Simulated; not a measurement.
# C3H7AlSi: molecular dynamics, part 2 of 2

The plan is to follow the molecule's vibrations and see whether its bonds hold. The start is relaxed first. Runs: 82 steps of 1 fs under a Nosé-Hoover thermostat at 1000 K; 120 steps of 4 fs under a Langevin thermostat at 300 K. SMILES of the start: CC1=C[SiH]1[AlH2].

RKS B3LYP-D4/6-31G. The steps go on from the part before.

### 7 Positions and forces

Positions (Å) and forces (eV/Å):

```xyz
12
time_fs=10.0 T=613 dE=0.5123
C    -1.574    0.906    1.200    0.184   -0.665   -0.494
C    -0.205    0.461    0.799    0.310    0.230    0.077
C     1.008    0.196    1.252   -0.536    0.132   -0.809
Si    0.989    0.249   -0.725    1.157    1.102    0.588
Al    0.896   -1.638   -2.175   -0.225   -1.128    0.176
H    -1.704    0.766    2.285   -0.264   -0.067   -0.233
H    -1.691    1.969    0.966   -0.180    0.055   -0.064
H    -2.309    0.312    0.595    0.255    0.589    0.773
H     1.608    0.315    2.139    0.014   -0.476    0.182
H     1.911    1.476   -0.985   -0.726   -0.286   -0.268
H     0.033   -2.708   -1.301    0.025   -0.012   -0.221
H     1.379   -2.219   -3.629   -0.014    0.524    0.295
12
time_fs=20.0 T=373 dE=0.8490
C    -1.551    0.906    1.179   -2.185   -0.793   -0.652
C    -0.198    0.422    0.836   -0.559    0.506   -0.765
C     1.027    0.276    1.277    0.152   -0.565   -0.495
Si    0.979    0.223   -0.706    0.698    0.405    0.619
Al    0.906   -1.633   -2.215   -0.666   -1.162    0.865
H    -1.850    0.685    2.198    0.333    0.116    0.664
H    -1.652    1.980    1.010    0.189    0.213    0.029
H    -2.453    0.450    0.599    1.844    0.433    0.344
H     1.627    0.349    2.170   -0.007   -0.235    0.112
H     1.756    1.435   -1.038   -0.016    0.707   -0.359
H    -0.157   -2.451   -1.243    0.164   -0.195   -0.518
H     1.380   -2.443   -3.547    0.053    0.571    0.155
12
time_fs=31.0 T=629 dE=0.5811
C    -1.575    0.902    1.187    0.403   -0.712   -1.205
C    -0.212    0.425    0.824    1.327    0.434   -0.032
C     1.050    0.318    1.264   -1.196   -0.811   -0.701
Si    1.004    0.229   -0.666    0.331    0.893   -0.311
Al    0.892   -1.665   -2.223   -0.542    0.336    1.243
H    -1.825    0.683    2.227   -0.468   -0.262   -0.087
H    -1.512    1.989    1.080   -0.454    0.183   -0.114
H    -2.240    0.470    0.378   -0.005    0.631    1.429
H     1.573    0.162    2.187    0.315    0.241    0.279
H     1.304    1.598   -1.315    0.104   -0.341    0.241
H    -0.301   -2.474   -1.587   -0.352   -0.553   -0.004
H     1.522   -2.204   -3.521    0.538   -0.038   -0.738
12
time_fs=41.0 T=562 dE=0.7926
C    -1.549    0.891    1.186   -2.534   -0.598   -1.512
C    -0.186    0.469    0.796   -1.314    0.089   -0.061
C     1.036    0.289    1.240    0.389   -0.101    0.413
Si    1.043    0.260   -0.639   -0.399   -0.153   -1.582
Al    0.857   -1.703   -2.200   -0.137   -0.165   -0.755
H    -1.949    0.555    2.127    0.529   -0.084    1.136
H    -1.652    1.974    1.125    0.299    0.329    0.210
H    -2.459    0.554    0.516    2.103    0.227    0.386
H     1.603    0.221    2.143    0.251    0.127    0.371
H     0.936    1.570   -1.450    0.635   -0.222    0.303
H    -0.447   -2.817   -2.143    0.888    0.600    0.044
H     1.887   -1.734   -3.608   -0.710   -0.050    1.047
12
time_fs=51.0 T=449 dE=1.0792
C    -1.590    0.876    1.203    0.580   -0.939   -2.594
C    -0.201    0.522    0.773    1.450   -0.213    0.475
C     1.029    0.254    1.252   -1.114    1.133   -0.644
Si    1.070    0.282   -0.655   -1.051   -1.591   -0.212
Al    0.816   -1.738   -2.186    0.299    1.500    0.835
H    -1.665    0.501    2.194   -1.140   -0.859    0.889
H    -1.657    1.954    1.309   -0.400    0.467   -0.485
H    -2.264    0.437    0.329    0.619    1.063    2.472
H     1.650    0.401    2.116    0.029   -0.333    0.382
H     1.121    1.539   -1.434    0.475    0.513   -0.255
H    -0.101   -2.895   -2.641   -0.587   -0.668    0.159
H     1.918   -1.314   -3.168    0.837   -0.072   -1.022
12
time_fs=62.0 T=434 dE=1.2542
C    -1.551    0.840    1.238   -3.048   -0.537   -2.243
C    -0.176    0.576    0.774   -1.533    0.212   -0.558
C     0.998    0.299    1.256    1.151   -0.110   -0.475
Si    1.067    0.266   -0.695   -0.443   -0.089    0.572
Al    0.788   -1.733   -2.167    1.596    0.528   -1.196
H    -1.868    0.347    2.127    0.546   -0.224    1.539
H    -1.821    1.891    1.281    0.334    0.442    0.277
H    -2.475    0.433    0.570    2.415    0.637    0.424
H     1.533    0.245    2.177    0.246   -0.285    0.469
H     1.771    1.489   -1.363   -0.457   -0.652    0.231
H     0.161   -3.124   -2.890    0.029    0.763    0.796
H     2.144   -1.119   -3.082   -0.836   -0.685    0.164
12
time_fs=72.0 T=581 dE=1.2723
C    -1.599    0.805    1.278    0.390    0.162   -3.697
C    -0.196    0.641    0.760    1.550    0.164    0.459
C     1.024    0.346    1.246   -1.587   -0.926   -1.083
Si    1.038    0.235   -0.713    0.091    0.169    1.066
Al    0.813   -1.695   -2.173    0.444    0.216    0.333
H    -1.634    0.416    2.267   -0.699   -1.188    0.711
H    -1.765    1.873    1.415   -0.583    0.322   -0.448
H    -2.250    0.357    0.356    0.687    0.969    2.940
H     1.335   -0.129    2.159    0.410    0.161    0.405
H     2.217    1.083   -1.207   -0.701    0.180   -0.151
H     0.213   -3.087   -2.540   -0.717   -0.455    0.253
H     1.983   -1.428   -3.147    0.714    0.226   -0.787
12
time_fs=82.0 T=807 dE=1.2477
C    -1.568    0.819    1.277   -2.353   -1.210   -1.718
C    -0.163    0.734    0.760   -1.337   -0.115   -0.732
C     0.992    0.301    1.206    0.091   -1.153    0.016
Si    1.005    0.202   -0.699    0.057    0.105    0.273
Al    0.867   -1.655   -2.184   -0.156   -1.793   -0.558
H    -1.647    0.218    2.162    0.320    0.276    1.376
H    -1.964    1.833    1.382    0.192    0.006    0.285
H    -2.482    0.225    0.700    2.616    1.500    0.225
H     1.302   -0.216    2.089    0.362    0.098    0.668
H     2.168    0.920   -1.214    0.304    1.169   -0.357
H    -0.140   -3.049   -1.903    0.665    1.009   -0.300
H     1.949   -1.699   -3.521   -0.760    0.108    0.821
```

Reading of run 1. Against a set 1000 K the second half averages 658 K with a spread of 125 K; 82 meV/atom has gone into potential energy, and a thermostat that acts over some 50 fs has not made it up in 82 fs. The conserved energy strays from its start by at most 2.38 meV/atom, 3.7 % of the mean kinetic energy, fair for a step of 1 fs. No bond forms or breaks.

### 8 Run 2

120 steps of 4 fs under a Langevin thermostat at 300 K, starting from the last frame of an earlier run, with new velocities.

input.yaml

```yaml
crystal:
  periodic: [false, false, false]
  atoms:
    - { symbol: C, position_ang: [-1.567931, 0.81922, 1.277196] }
    - { symbol: C, position_ang: [-0.163441, 0.734145, 0.759942] }
    - { symbol: C, position_ang: [0.992218, 0.300853, 1.206186] }
    - { symbol: Si, position_ang: [1.005339, 0.201554, -0.698645] }
    - { symbol: Al, position_ang: [0.86653, -1.655191, -2.184534] }
    - { symbol: H, position_ang: [-1.64703, 0.217973, 2.162316] }
    - { symbol: H, position_ang: [-1.964178, 1.832958, 1.382077] }
    - { symbol: H, position_ang: [-2.481676, 0.225127, 0.699643] }
    - { symbol: H, position_ang: [1.301699, -0.215616, 2.088674] }
    - { symbol: H, position_ang: [2.167647, 0.920138, -1.214289] }
    - { symbol: H, position_ang: [-0.14014, -3.049328, -1.90299] }
    - { symbol: H, position_ang: [1.948763, -1.698858, -3.520489] }
basis:
  gaussian: { orbitals: "6-31G" }
hamiltonian:
  xc: b3lyp
  dispersion: d4
md:
  timestep: 4.0
  n_steps: 120
  ensemble: nvt_langevin
  temperature: 300.0
  initial_velocities: maxwell_boltzmann
  seed: 93949
  friction: 0.02
```

Started as:

```bash
dft run input.yaml --threads 1 --pin off --max-ram 2048MiB --backend cpu --events-out ev --progress --plain --runs-dir out
```

Output:

```text
Warning: RAYON_NUM_THREADS=1 ignored (pool sized by the plan → 1); use --threads N
Engine: dft, x86_64-unknown-linux-gnu
Functional definition: B3LYP
  parameter a0 = 0.2
  parameter ax = 0.72
  parameter ac = 0.81
  exchange = (1 - a0 - ax)*slater_x + ax*b88_x + a0*exact_x
  correlation = (1 - ac)*vwn_rpa_c + ac*lyp_c
937 factors; integrals over basis functions are off by at most 1.7e-4 eV
mean field evaluation 1: about -17687.3761 eV, gradient 4.9e1 eV
mean field evaluation 2: about -17650.7790 eV, gradient 1.1e2 eV
mean field evaluation 4: about -17694.1192 eV, gradient 8.4e0 eV
mean field evaluation 8: about -17694.3022 eV, gradient 2.7e-1 eV
mean field evaluation 16: about -17694.3025 eV, gradient 8.8e-6 eV
mean field -17694.30251497 eV, -650.2536237962 hartree, gradient 8.8e-6 eV, S^2 0.000000; 0 other end points of the search recorded, 0 dependent functions left out
[... from here on, the SCF cycles and remarks between the steps are left out, and one step in 2 is shown ...]
md step     0: t =     0.00 fs  T =   275.0 K  F+E_penalty+E_count = -17694.71878636 eV  E_kin = 0.426558 eV  (27 SCF iters)
md step     1: t =     4.00 fs  T =   407.8 K  F+E_penalty+E_count = -17695.02903213 eV  E_kin = 0.632616 eV  (30 SCF iters, 9 dispersion substeps)
md step     3: t =    12.00 fs  T =  1774.9 K  F+E_penalty+E_count = -17692.16463157 eV  E_kin = 2.753067 eV  (30 SCF iters, 9 dispersion substeps)
md step     5: t =    20.00 fs  T = 1035073.9 K  F+E_penalty+E_count = -17636.17190509 eV  E_kin = 1605.523789 eV  (71 SCF iters, 89 dispersion substeps)
md step     7: t =    28.00 fs  T = 2870951.9 K  F+E_penalty+E_count = -17664.58851350 eV  E_kin = 4453.190847 eV  (100 SCF iters, 415 dispersion substeps)
md step     9: t =    36.00 fs  T = 2081338.1 K  F+E_penalty+E_count = -17664.74163047 eV  E_kin = 3228.405203 eV  (635 SCF iters, 415 dispersion substeps)
md step    11: t =    44.00 fs  T = 1510547.8 K  F+E_penalty+E_count = -17664.11801493 eV  E_kin = 2343.040867 eV  (538 SCF iters, 415 dispersion substeps)
md step    13: t =    52.00 fs  T = 1094489.4 K  F+E_penalty+E_count = -17664.29454263 eV  E_kin = 1697.684450 eV  (433 SCF iters, 415 dispersion substeps)
md step    15: t =    60.00 fs  T = 796933.9 K  F+E_penalty+E_count = -17665.75142900 eV  E_kin = 1236.140062 eV  (383 SCF iters, 415 dispersion substeps)
md step    17: t =    68.00 fs  T = 583131.7 K  F+E_penalty+E_count = -17665.45015263 eV  E_kin = 904.507278 eV  (457 SCF iters, 415 dispersion substeps)
md step    19: t =    76.00 fs  T = 427766.2 K  F+E_penalty+E_count = -17666.02307043 eV  E_kin = 663.516766 eV  (321 SCF iters, 415 dispersion substeps)
md step    21: t =    84.00 fs  T = 309757.2 K  F+E_penalty+E_count = -17666.07178837 eV  E_kin = 480.470625 eV  (209 SCF iters, 415 dispersion substeps)
md step    23: t =    92.00 fs  T = 224450.7 K  F+E_penalty+E_count = -17666.48625426 eV  E_kin = 348.150009 eV  (291 SCF iters, 415 dispersion substeps)
md step    25: t =   100.00 fs  T = 1771590.0 K  F+E_penalty+E_count = -17618.88756745 eV  E_kin = 2747.948653 eV  (373 SCF iters, 415 dispersion substeps)
md step    27: t =   108.00 fs  T = 4785004.9 K  F+E_penalty+E_count = -17656.84044036 eV  E_kin = 7422.116725 eV  (857 SCF iters, 435 dispersion substeps)
md step    28: t =   112.00 fs  T = 4085165.8 K  F+E_penalty+E_count = -17656.22303511 eV  E_kin = 6336.582252 eV  (710 SCF iters, 435 dispersion substeps)
[... 3 lines left out ...]
[...]
Error: SIGTERM received: run cancelled behind 1114 evaluations of the mean field
```

Run time: 27 min. Hardware: 1 thread of an x86-64 CPU, shared host.

### 9 The trajectory

The run was stopped at its time limit after 28 steps, short of the number asked for. What follows covers the steps that were done.

One step in 2; energies are changes from step 0:

| time (fs) | T (K) | potential energy change (meV/atom) |
| --- | --- | --- |
| 0.0 | 275 | 0.0 |
| 8.0 | 404 | 73.5 |
| 16.0 | 32644 | 1181.5 |
| 24.0 | 3375783 | 2175.2 |
| 32.0 | 2446644 | 2589.8 |
| 40.0 | 1771793 | 2441.9 |
| 48.0 | 1287207 | 2463.9 |
| 56.0 | 932395 | 2543.0 |
| 64.0 | 682067 | 2559.2 |
| 72.0 | 498533 | 2522.2 |
| 80.0 | 364261 | 2441.9 |
| 88.0 | 264366 | 2407.3 |
| 96.0 | 194893 | 2094.1 |
| 104.0 | 5610691 | 3040.2 |
| 112.0 | 4085166 | 3208.0 |

time (fs), T (K) and a bar:
```
      0.0        275 
      4.0        408 
      8.0        404 
     16.0      32644 
     20.0    1035074 ######
     24.0    3375783 ##################
     28.0    2870952 ###############
     36.0    2081338 ###########
     40.0    1771793 #########
     44.0    1510548 ########
     48.0    1287207 #######
     52.0    1094489 ######
     60.0     796934 ####
     64.0     682067 ####
     68.0     583132 ###
     72.0     498533 ###
     76.0     427766 ##
     84.0     309757 ##
     88.0     264366 #
     92.0     224451 #
     96.0     194893 #
    104.0    5610691 ##############################
    108.0    4785005 ##########################
    112.0    4085166 ######################
```

Bonds that form or break, judged by distance (formed within 1.15 times the sum of covalent radii and held on average over 12 fs, broken when stretched by half; pairs already stretched at the start don't count as bonds):

| time (fs) | bond | event |
| --- | --- | --- |
| 16.0 | C1–H6 | breaks |
| 16.0 | C1–H7 | breaks |
| 20.0 | C1–H8 | breaks |
| 24.0 | C2–C3 | breaks |
| 24.0 | C3–H9 | breaks |
| 28.0 | C3–Si4 | breaks |
| 104.0 | C1–C2 | breaks |

Reading of run 2. The temperature runs away to 5610691 K: the integration has become unstable, and nothing after that is physical.

### 10 Results

What follows sums up all 2 parts.

```
                                     quantity                                      value
                      relaxation of the start                   19 moves, 1.398 eV lower
                                run 1: length                           82 steps of 1 fs
      run 1: temperature, first and last step                             1000 and 807 K
              run 1: temperature, second half              mean 658 K, from 386 to 887 K
         run 1: potential energy, second half    +82 meV/atom from this run's first step
run 1: largest change of the conserved energy                              2.38 meV/atom
                run 1: bonds formed or broken                                          0
                                run 2: length                28 steps of 4 fs, cut short
      run 2: temperature, first and last step                          275 and 4085166 K
              run 2: temperature, second half   mean 1435400 K, from 194893 to 5610691 K
         run 2: potential energy, second half  +2818 meV/atom from this run's first step
                run 2: bonds formed or broken                                          7
```

Mean temperatures of the second halves: 658 K, none that means anything (unstable run). Bonds changed in run 2 (an artefact of the unstable or too long step). The run was cut short, and these figures cover the steps done. 112 fs on 12 atoms is far too short and small for converged averages. The nuclei move classically, without zero-point motion, which matters most for hydrogen. The basis is very small, so the numbers are rough.
